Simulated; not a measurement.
# Ti3CuBr: one candidate of a structure search, part 2 of 3

The task: take a trial cell of Ti3CuBr to zero force and stress.

DFT PBE, scalar-relativistic, plane waves, PAW. Earlier steps stand in the parts before.

## 4. Full relaxation

The end of the coarse run is made exact in the group found at a tolerance of 0.06 Å and reduced to its primitive cell.

File input.yaml:

```yaml
crystal:
  lattice:
    - [4.9868641226, 0.0, 0.0]
    - [0.0, 4.9868641226, 0.0]
    - [0.0, 0.0, 4.6587750564]
  atoms:
    - { symbol: Ti, position: [0.5, 0.5, 0.5], spin: 0.81 }
    - { symbol: Ti, position: [0.0, 0.5, 0.0], spin: -0.38 }
    - { symbol: Ti, position: [0.5, 0.0, 0.0], spin: -0.38 }
    - { symbol: Cu, position: [0.5, 0.5, 0.0] }
    - { symbol: Br, position: [0.0, 0.0, 0.0] }
basis:
  ecutwfc: 420
kpoints:
  mp_grid: { grid: [8, 8, 8] }
hamiltonian:
  xc: pbe
scf:
  occupations: { method: gaussian, width: 0.1 }
output:
  forces: true
  stress: true
  eigenvalues: true
  populations: true
  write_density: true
  write_potential: true
  elf: true
  volumetric_format: npy
magnetization:
  spin_polarized: true
relax:
  adjacent_minimum: "off"
  f_tol: 0.01
  max_steps: 80
  cell: { stress_tol: 0.05 }
```

Command:

```
dft run input.yaml --threads 1 --pin off --max-ram 2560MiB --backend cpu --events-out ev --progress --plain --runs-dir out
```

The log of the run:

```text
Warning: RAYON_NUM_THREADS=1 ignored (pool sized by the plan → 1); use --threads N
Engine: dft, x86_64-unknown-linux-gnu
Pseudopotentials: kind: paw
Pseudopotential: Ti, paw, valence charge 12, recommended cutoff 420 eV (normal), Ti.paw
Pseudopotential: Cu, paw, valence charge 19, recommended cutoff 420 eV (normal), Cu.paw
Pseudopotential: Br, paw, valence charge 7, recommended cutoff 420 eV (normal), Br.paw
Functional definition: PBE
  parameter kappa = 0.804
  parameter beta = 0.06672455060314922
  exchange = pbe_x(kappa = kappa, mu = beta*pi^2/3)
  correlation = pbe_c(beta = beta)
Crystal: 5 atoms, lattice volume = 115.858 Å³
Basis set: ecut = 420 eV, 2275 PW (Γ), exchange–correlation on 72×72×64 points (8 copies of the dense FFT grid, shifted against one another)
Bands: 39, of which v1, the nominal top of the filled ones, is band 31 counted from 1 (30 counted from 0)
Symmetry: 16 space group operations
Space group: P4/mmm (ITA 123), of the structure as read, at distance tolerance 4.9e-5 Å
Magnetic group: BNS 123.339 (UNI 999), of the structure as read, at distance tolerance 4.9e-5 Å
k-points: 75 of 512
Non-local potential: Ti, projectors of the file, l = 0: 3, l = 1: 2, l = 2: 3, l = 3: 1
Non-local potential: Cu, projectors of the file, l = 0: 3, l = 1: 2, l = 2: 3, l = 3: 1
Non-local potential: Br, projectors of the file, l = 0: 2, l = 1: 2, l = 2: 2
PAW form: soft (Blöchl's): semilocal exchange-correlation on the pseudo side does not see the compensation charge
PAW one-centre angular grid: Ti, 590 points (default); XC on 64 Gauss nodes
PAW one-centre angular grid: Cu, 590 points (default); XC on 64 Gauss nodes
PAW one-centre angular grid: Br, 110 points (default); XC on 64 Gauss nodes
Initial density: superposition of atomic densities (chi_scale 0.1, normalization cell, long waves kept (reshape's long-wave potential 0.01 eV rms))
Starting moments: Σ|m| = 1.57 μB on 3 of 5 sites
Initial wavefunctions: pseudopotential atomic-orbital guess
Functional: x = pbe(κ = 0.804, μ = 0.2195149727645171), c = pbe(β = 0.06672455060314922)
SCF iter   1: F=—  HF=-16906.663241 eV  |F-HF|=—  |Δ(HF+E_count)|=         —  Δρ=3.42e-2 (↑3.42e-2 ↓3.29e-2)  dr2=1.59e1  dr2_m=2.50e-2  M=0.277 μB ∫|m|=1.462 μB  β_m=0.30  ethr=3.10e-3  ⟨swp⟩=5.5  Hψ=20652  notcnv=0
Mixer restart at iter 1: flushing history
preconditioner: auto → Kerker (q_TF=auto, 2.458 Å⁻¹)  [metal: Δε(μ)=0.005 eV  Ē_g=5.488 eV  σ=0.100 eV  W_gap=0.03  n_scr=26 (ndim 8)  ℏωp=18.9 eV  f_vac=0.027  D(μ)=8.49/eV (n_scr^D=84)]
spin=Collinear: Kerker preconditioning applied to the charge; magnetization (m = ρ↑ − ρ↓) channel mixes plain (no charge-response kernel on spin).
SCF iter   2: F=—  HF=-16906.341441 eV  |F-HF|=—  |Δ(HF+E_count)|=   3.22e-1  Δρ=2.44e-2 (↑2.44e-2 ↓2.35e-2)  dr2=8.59e0  dr2_m=1.57e-2  M=0.285 μB ∫|m|=1.457 μB  β_m=0.65  ethr=3.10e-3  ⟨swp⟩=2.2  Hψ=9544  notcnv=0  defer=228
SCF iter   3: F=—  HF=-16904.816584 eV  |F-HF|=—  |Δ(HF+E_count)|=    1.52e0  Δρ=1.35e-2 (↑1.35e-2 ↓1.31e-2)  dr2=1.44e0  dr2_m=5.43e-3  M=0.424 μB ∫|m|=1.544 μB  β_m=0.62  ethr=3.10e-3  ⟨swp⟩=2.8  Hψ=10857  notcnv=0  defer=231
SCF iter   4: F=—  HF=-16904.805959 eV  |F-HF|=—  |Δ(HF+E_count)|=   1.06e-2  Δρ=2.58e-2 (↑2.58e-2 ↓2.39e-2)  dr2=1.95e0  dr2_m=3.34e-3  M=0.394 μB ∫|m|=1.591 μB  β_m=0.47  ethr=2.33e-3  ⟨swp⟩=2.4  Hψ=12390  notcnv=0  defer=223
SCF iter   5: F=—  HF=-16904.532851 eV  |F-HF|=—  |Δ(HF+E_count)|=   2.73e-1  Δρ=4.32e-3 (↑3.80e-3 ↓4.32e-3)  dr2=1.20e-1  dr2_m=1.59e-3  M=0.460 μB ∫|m|=1.605 μB  β_m=0.56  ethr=2.33e-3  ⟨swp⟩=2.1  Hψ=9652  notcnv=0  defer=230
SCF iter   6: F=—  HF=-16904.542765 eV  |F-HF|=—  |Δ(HF+E_count)|=         —  Δρ=3.25e-3 (↑3.05e-3 ↓3.25e-3)  dr2=4.77e-2  dr2_m=3.98e-3  M=0.517 μB ∫|m|=1.726 μB  β_m=0.56  ethr=1.94e-4  ⟨swp⟩=2.1  Hψ=7500  notcnv=0  defer=230
Mixer restart at iter 6: flushing history
SCF iter   7: F=—  HF=-16904.545199 eV  |F-HF|=—  |Δ(HF+E_count)|=   2.43e-3  Δρ=2.33e-3 (↑2.33e-3 ↓2.12e-3)  dr2=2.76e-2  dr2_m=1.74e-3  M=0.523 μB ∫|m|=1.761 μB  β_m=0.74  ethr=7.69e-5  ⟨swp⟩=2.0  Hψ=7385  notcnv=0  defer=230
SCF iter   8: F=—  HF=-16904.547802 eV  |F-HF|=—  |Δ(HF+E_count)|=   2.60e-3  Δρ=2.96e-3 (↑2.94e-3 ↓2.96e-3)  dr2=3.69e-2  dr2_m=7.23e-4  M=0.546 μB ∫|m|=1.794 μB  β_m=0.57  ethr=4.45e-5  ⟨swp⟩=2.0  Hψ=11238  notcnv=0  defer=227
SCF iter   9: F=—  HF=-16904.544409 eV  |F-HF|=—  |Δ(HF+E_count)|=   3.39e-3  Δρ=6.05e-4 (↑5.39e-4 ↓6.05e-4)  dr2=4.09e-3  dr2_m=6.02e-5  M=0.548 μB ∫|m|=1.844 μB  β_m=0.85  ethr=4.45e-5  ⟨swp⟩=2.0  Hψ=8446  notcnv=0  defer=223
SCF iter  10: F=—  HF=-16904.545550 eV  |F-HF|=—  |Δ(HF+E_count)|=   1.14e-3  Δρ=5.05e-4 (↑5.05e-4 ↓4.76e-4)  dr2=7.86e-4  dr2_m=5.94e-5  M=0.537 μB ∫|m|=1.862 μB  β_m=0.88  ethr=6.59e-6  ⟨swp⟩=2.0  Hψ=7971  notcnv=0  defer=223
SCF iter  11: F=—  HF=-16904.545783 eV  |F-HF|=—  |Δ(HF+E_count)|=   2.33e-4  Δρ=2.25e-4 (↑2.25e-4 ↓1.90e-4)  dr2=1.37e-4  dr2_m=3.01e-5  M=0.529 μB ∫|m|=1.861 μB  β_m=0.94  ethr=1.27e-6  ⟨swp⟩=2.7  Hψ=9694  notcnv=0  defer=223
SCF iter  12: F=—  HF=-16904.545831 eV  |F-HF|=—  |Δ(HF+E_count)|=   4.85e-5  Δρ=1.66e-4 (↑1.35e-4 ↓1.66e-4)  dr2=1.17e-4  dr2_m=2.37e-6  M=0.523 μB ∫|m|=1.855 μB  β_m=0.97  ethr=2.22e-7  ⟨swp⟩=2.5  Hψ=9890  notcnv=0  defer=223
SCF iter  13: F=—  HF=-16904.545861 eV  |F-HF|=—  |Δ(HF+E_count)|=   3.03e-5  Δρ=9.16e-5 (↑7.91e-5 ↓9.16e-5)  dr2=2.97e-5  dr2_m=9.71e-7  M=0.522 μB ∫|m|=1.855 μB  β_m=0.90  ethr=1.89e-7  ⟨swp⟩=2.0  Hψ=7321  notcnv=0  defer=223
SCF iter  14: F=—  HF=-16904.545898 eV  |F-HF|=—  |Δ(HF+E_count)|=   3.65e-5  Δρ=2.95e-5 (↑2.95e-5 ↓1.87e-5)  dr2=8.66e-7  dr2_m=4.86e-7  M=0.520 μB ∫|m|=1.854 μB  β_m=0.91  ethr=4.79e-8  ⟨swp⟩=2.0  Hψ=7658  notcnv=0  defer=223
SCF iter  15: F=—  HF=-16904.545898 eV  |F-HF|=—  |Δ(HF+E_count)|=   1.29e-7  Δρ=9.28e-6 (↑8.31e-6 ↓9.28e-6)  dr2=3.34e-7  dr2_m=3.46e-9  M=0.520 μB ∫|m|=1.854 μB  β_m=0.95  ethr=1.40e-9  ⟨swp⟩=2.1  Hψ=9683  notcnv=0  defer=223
SCF iter  16: F=—  HF=-16904.545898 eV  |F-HF|=—  |Δ(HF+E_count)|=   1.20e-8  Δρ=4.21e-6 (↑4.21e-6 ↓2.71e-6)  dr2=9.93e-8  dr2_m=3.04e-9  M=0.520 μB ∫|m|=1.854 μB  β_m=0.98  ethr=5.38e-10  ⟨swp⟩=2.0  Hψ=7417  notcnv=0  defer=223
SCF iter  17: F=—  HF=-16904.545898 eV  |F-HF|=—  |Δ(HF+E_count)|=   4.28e-9  Δρ=2.06e-6 (↑2.03e-6 ↓2.06e-6)  dr2=1.56e-8  dr2_m=5.59e-10  M=0.520 μB ∫|m|=1.854 μB  β_m=0.99  ethr=1.60e-10  ⟨swp⟩=2.0  Hψ=7271  notcnv=0  defer=223
SCF iter  18: F=-16904.545898 eV  HF=-16904.545898 eV  |F-HF|=5.60e-8  |Δ(HF+E_count)|=   3.51e-9  Δρ=3.82e-6 (↑3.82e-6 ↓2.37e-6)  dr2=5.73e-8  dr2_m=1.28e-9  M=0.520 μB ∫|m|=1.854 μB  ethr=2.51e-11  ⟨swp⟩=12.5  Hψ=38924  notcnv=0
SCF 1 converged in 18 iterations: F = -16904.545898 eV  dr2 = 5.73e-8
relax step   1: F+E_penalty+E_count = -16904.54589797 eV  Δ(F+E_penalty+E_count) = +0.000e0 eV  max|allowed force component| = 1.742e-28 eV/Å  Δτ_max = 0.0000 Å  P = +0.038 GPa  Ω = 115.858 Å³  (18 SCF iters, dr2 threshold 1.00e-7 eV, accepted)
[... 20 lines left out ...]
relax step   2: F+E_penalty+E_count = -16904.54599975 eV  Δ(F+E_penalty+E_count) = -1.018e-4 eV  max|allowed force component| = 5.538e-29 eV/Å  Δτ_max = 0.0000 Å  P = +0.024 GPa  Ω = 115.927 Å³  energy of the carried Pulay correction = -7.840e-6 eV  (11 SCF iters, dr2 threshold 9.88e-8 eV, accepted)
[... 15 lines left out ...]
relax step   3: F+E_penalty+E_count = -16904.54602783 eV  Δ(F+E_penalty+E_count) = -2.808e-5 eV  max|allowed force component| = 9.466e-30 eV/Å  Δτ_max = 0.0000 Å  P = -0.002 GPa  Ω = 116.017 Å³  energy of the carried Pulay correction = -1.822e-5 eV  (10 SCF iters, dr2 threshold 2.64e-8 eV, accepted)
[... 15 lines left out ...]
relax step   4: F+E_penalty+E_count = -16904.54604646 eV  Δ(F+E_penalty+E_count) = -1.863e-5 eV  max|allowed force component| = 5.285e-29 eV/Å  Δτ_max = 0.0000 Å  P = -0.002 GPa  Ω = 116.017 Å³  stress off target by 2.49e-3 GPa  SCF on the basis re-selected at this cell (its energy is not comparable with the rows above)  (9 SCF iters)
basis re-selected at this cell: Δ(F+E_penalty+E_count) = -1.863e-5 eV, ΔP = -0.000 GPa vs the last step (what re-selecting the basis moved, of the pressure what is left beyond the Pulay correction that the steps carried, after the strain that the cell walked since its last selection, with what the two solves' SCF thresholds leave and, on support functions, any second-order correction that the steps lacked; it is no measure of the basis error at this ecutwfc). This SCF's stress stands 2.49e-3 GPa from its target on what of the cell is left free (relax.cell.stress_tol is 5.00e-2 GPa) and its largest allowed force component is 5.29e-29 eV/Å (relax.f_tol is 1.00e-2 eV/Å): within both
SCF converged after 9 iterations
Magnetization: 0.4957 μB (31.2478 up, 30.7522 down)
Absolute magnetization: 1.8879 μB (∫|ρ↑−ρ↓|, with the PAW one-centre terms)
Spin contamination: 0.4976 ħ² per cell (⟨S²⟩ above its minimum at these occupations)
Per-site moments (μB) at R_I (Å): [(0.7947593168583708, 0.9627343481583969), (-0.25989645620711693, 1.0282510664179434), (-0.25989645620711654, 1.0282510664179434), (0.0014187332256527967, 0.9627343481583969), (0.010369635257095168, 1.0282510664179434)]
Free energy (F): -16904.546046 eV
Harris-Foulkes:  -16904.546046 eV  (|F-HF|=3.64e-12)
Internal energy: -16904.512436 eV  (E = F + TS)
E sigma→0 (E₀):  -16904.529241 eV
Entropy (-TS):   -0.033611 eV (-6.722 meV/atom)
Fermi energy:    8.859473 eV
--- Per-component energies (eV) ---
  E_band       = -1188.397517
  E_kinetic    = 1246.547588
  E_local      = -10546.019596  (includes V_loc(G=0)·N_el)
  E_nonlocal   = 479.115403
  E_hartree    = 4587.340879
  E_xc         = -643.752739
  E_vxc        = -581.445862  (∫ρ·V_xc dr)
  E_paw        = -7044.800032  (= ΣΔE_a)
  E_vpaw       = -961.277375  (= ΣTr[D̂ρ^β])
  E_aug_tail   = 0.000633  (compensation charges beyond the density's cutoff)
  E_ewald      = -4982.944573
  E_smearing   = -0.033611  (= −TS)
  E_closure    = -0.000000  (closes the sum)
  Σ components = -16904.546046   (vs F -16904.546046, Δ=0.00e0)
--- Forces (eV/Å), atoms counted from 1 ---
  atom   1  Ti    -0.00000000     0.00000000     0.00000000
  atom   2  Ti     0.00000000     0.00000000     0.00000000
  atom   3  Ti     0.00000000     0.00000000     0.00000000
  atom   4  Cu     0.00000000     0.00000000     0.00000000
  atom   5  Br     0.00000000     0.00000000     0.00000000
  max |Σ_I F_I| component: 5.13e-29 eV/Å
--- Stress (GPa, compression-positive) ---
       -0.002491       0.000000       0.000000
        0.000000      -0.002491       0.000000
        0.000000       0.000000      -0.000894
  P = ⅓ Tr σ = -0.0020 GPa (-0.020 kbar)
--- Band table (eV; the first three rows and the last of 150) ---
  k-point 0 ↑: bands = ["-104.9992", "-62.5097", "-62.2616", "-62.2616", "-48.9125", "-48.3884", "-48.3804", "-25.2180", "-25.2180", "-25.0957", "-24.8335", "-24.8335", "-24.6082", "-24.6016", "-24.5774", "-24.5774", "-9.0963", "2.8090", "2.8090", "3.2021", "3.7799", "4.2167", "4.4232", "4.4232", "4.5565", "4.6074", "7.1592", "7.9001", "8.2752", "8.6970", "8.6970", "9.3136", "9.6257", "9.6257", "9.7003", "10.3419", "10.5253", "10.6088", "10.6480"]
[... 3 lines left out ...]
--- Relaxed structure (3 steps of the walk, 3 accepted, 1 SCFs on fresh bases) ---
  F+E_penalty+E_count = -16904.54604646 eV   max|allowed force component| = 5.285e-29 eV/Å   (the final SCF, on the basis selected at the relaxed cell)
  cell:  # Å, volume = 116.0173 Å³
    - [4.985459715965786, 6.156621271493663e-36, 0.0]
    - [6.156621271493663e-36, 4.985459715965786, 0.0]
    - [0.0, 0.0, 4.667802900161924]
  atoms:
    - { symbol: Ti, position: [0.5, 0.5, 0.5] }
    - { symbol: Ti, position: [5.118855195346242e-36, 0.5, 0.0] }
    - { symbol: Ti, position: [0.5, 2.404325059519787e-37, 0.0] }
    - { symbol: Cu, position: [0.5, 0.5, 0.0] }
    - { symbol: Br, position: [-1.4276033618113367e-35, 2.4986123167558563e-37, 0.0] }
--- Löwdin populations: 5 sites ---
  site symbol       q [e]    m [muB]
     0     Ti     11.7917     1.2385
     1     Ti     11.8973    -0.3860
     2     Ti     11.8973    -0.3860
     3     Cu     18.7692    -0.0066
     4     Br      6.9166     0.0189
  spilling = 0.011739 (of n_electrons = 62.000000)
```

Run time: 8.1 min. Hardware: 1 thread of Intel Xeon at 2.50GHz (Skylake/Cascade Lake), shared host; peak memory 0.81 GiB.

Step by step:

```csv
step,energy from step 1 (eV/cell),largest force component (eV/Å),pressure (GPa),volume (Å³)
1,0.0000,0.0000,0.04,115.86
2,-0.0001,0.0000,0.02,115.93
3,-0.0001,0.0000,0.00,116.02
4,-0.0001,0.0000,0.00,116.02
```

Step 1 is the start. Step 4 repeats the geometry before it on a plane-wave basis chosen anew for that cell, so its energy need not be comparable with the rows above.

|  | before | after | change |
| --- | --- | --- | --- |
| a (Å) | 4.987 | 4.985 | 0.0 % |
| b (Å) | 4.987 | 4.985 | 0.0 % |
| c (Å) | 4.659 | 4.668 | +0.2 % |
| volume (Å³/atom) | 23.17 | 23.20 | +0.1 % |
| shortest distance (Å) | 2.329 | 2.334 | +0.2 % |
| space group (0.01 Å) | P4/mmm | P4/mmm | same |

The run keeps the 16 symmetry operations of the start, so it could not have lowered the symmetry.

Site by site:

```tsv
atom	moment in the atom's sphere (μB)	Löwdin electrons
Ti1	0.79	11.79
Ti2	-0.26	11.90
Ti3	-0.26	11.90
Cu4	0.00	18.77
Br5	0.01	6.92
```

The Löwdin counts miss 0.73 of the 62 electrons, which the atomic orbitals do not span, so they are no charges.

Density in a lattice plane of the grid's cell (edges 4.99 and 4.99 Å, at 0.000 of the third edge), which holds Ti and Cu and Br.

Ten even steps from ' ' (0.06 e/Å³) to '@' (57.28 e/Å³):
```
                      ......                    
                                                
                                                
                                                
                                                
                                                
                                                
                      ......                    
....                ..==**==..                ..
......              ::##@@##::              ....
....                ..==**==..                ..
                      ......                    
                                                
                                                
                                                
                                                
                                                
                                                
                      ......                    
                    ..........                  
```
Columns run along the first of these edges and rows up along the second, over one cell in 24 and 20 even steps from the bottom left corner. Atoms in the plane (fractional): Ti at (0.00, 0.50), Ti at (0.50, 0.00), Cu at (0.50, 0.50), Br at (1.00, 0.00).

ELF in the same plane.

Ten even steps from '0' (0.00) to '9' (0.90):
```
003898413663236631489830
457987311466666411378975
999975311134543111357999
988754221111211112245788
443322333332223333322334
111112344332223344321111
543112343222222234321134
776421332223332223312467
236632222246864222223663
015642222258985222224651
236632222246864222223663
776421332223332223312467
543112343222222234321134
111112344332223344321111
443322333332223333322334
988754221111211112245788
999975311134543111357999
457987311466666411378975
003898413663236631489830
001798413651015631489710
```
Columns run along the first of these edges and rows up along the second, over one cell in 24 and 20 even steps from the bottom left corner. Atoms in the plane (fractional): Ti at (0.00, 0.50), Ti at (0.50, 0.00), Cu at (0.50, 0.50), Br at (1.00, 0.00).

Both are smooth fields of the valence electrons: close to the nuclei they are not physical.

Spin density (up less down) in a lattice plane of the grid's cell (edges 4.99 and 4.99 Å, at 0.000 of the third edge), which holds Ti and Cu and Br.

Ten even steps from ' ' (-0.25 e/Å³) to '@' (0.00 e/Å³):
```
@@@@@@@@@@@@@@@@@@%%++--::--++%%@@@@@@@@@@@@@@@@
@@@@@@@@@@@@@@@@@@%%##**++**##%%@@@@@@@@@@@@@@@@
@@@@@@@@@@@@@@@@@@@@%%%%##%%%%@@@@@@@@@@@@@@@@@@
@@@@@@@@@@@@@@@@@@@@@@@@@@@@@@@@@@@@@@@@@@@@@@@@
@@@@@@@@@@@@@@@@@@@@@@@@@@@@@@@@@@@@@@@@@@@@@@@@
@@@@@@@@@@@@@@@@@@@@@@@@@@@@@@@@@@@@@@@@@@@@@@@@
%%%%@@@@@@@@@@@@@@@@@@@@@@@@@@@@@@@@@@@@@@@@@@%%
****##%%@@@@@@@@@@@@@@@@@@@@@@@@@@@@@@@@@@%%##**
..--++##%%@@@@@@@@@@@@@@%%@@@@@@@@@@@@@@%%##++--
  ..++##%%@@@@@@@@@@@@%%%%%%@@@@@@@@@@@@%%##++..
..--++##%%@@@@@@@@@@@@@@%%@@@@@@@@@@@@@@%%##++--
****##%%@@@@@@@@@@@@@@@@@@@@@@@@@@@@@@@@@@%%##**
%%%%@@@@@@@@@@@@@@@@@@@@@@@@@@@@@@@@@@@@@@@@@@%%
@@@@@@@@@@@@@@@@@@@@@@@@@@@@@@@@@@@@@@@@@@@@@@@@
@@@@@@@@@@@@@@@@@@@@@@@@@@@@@@@@@@@@@@@@@@@@@@@@
@@@@@@@@@@@@@@@@@@@@@@@@@@@@@@@@@@@@@@@@@@@@@@@@
@@@@@@@@@@@@@@@@@@@@%%%%##%%%%@@@@@@@@@@@@@@@@@@
@@@@@@@@@@@@@@@@@@%%##**++**##%%@@@@@@@@@@@@@@@@
@@@@@@@@@@@@@@@@@@%%++--::--++%%@@@@@@@@@@@@@@@@
@@@@@@@@@@@@@@@@@@##==..  ..==##@@@@@@@@@@@@@@@@
```
Columns run along the first of these edges and rows up along the second, over one cell in 24 and 20 even steps from the bottom left corner. Atoms in the plane (fractional): Ti at (0.00, 0.50), Ti at (0.50, 0.00), Cu at (0.50, 0.50), Br at (1.00, 0.00).

Maxima of ELF outside the ion cores: 0.88 in the shell around Br, 0.8 Å from Br; 0.56 between the atoms, 2.3 Å from Ti; 0.54 beside Cu, off the lines to its neighbours, 1.6 Å from Cu.

(Continued in part 3 of 3.)
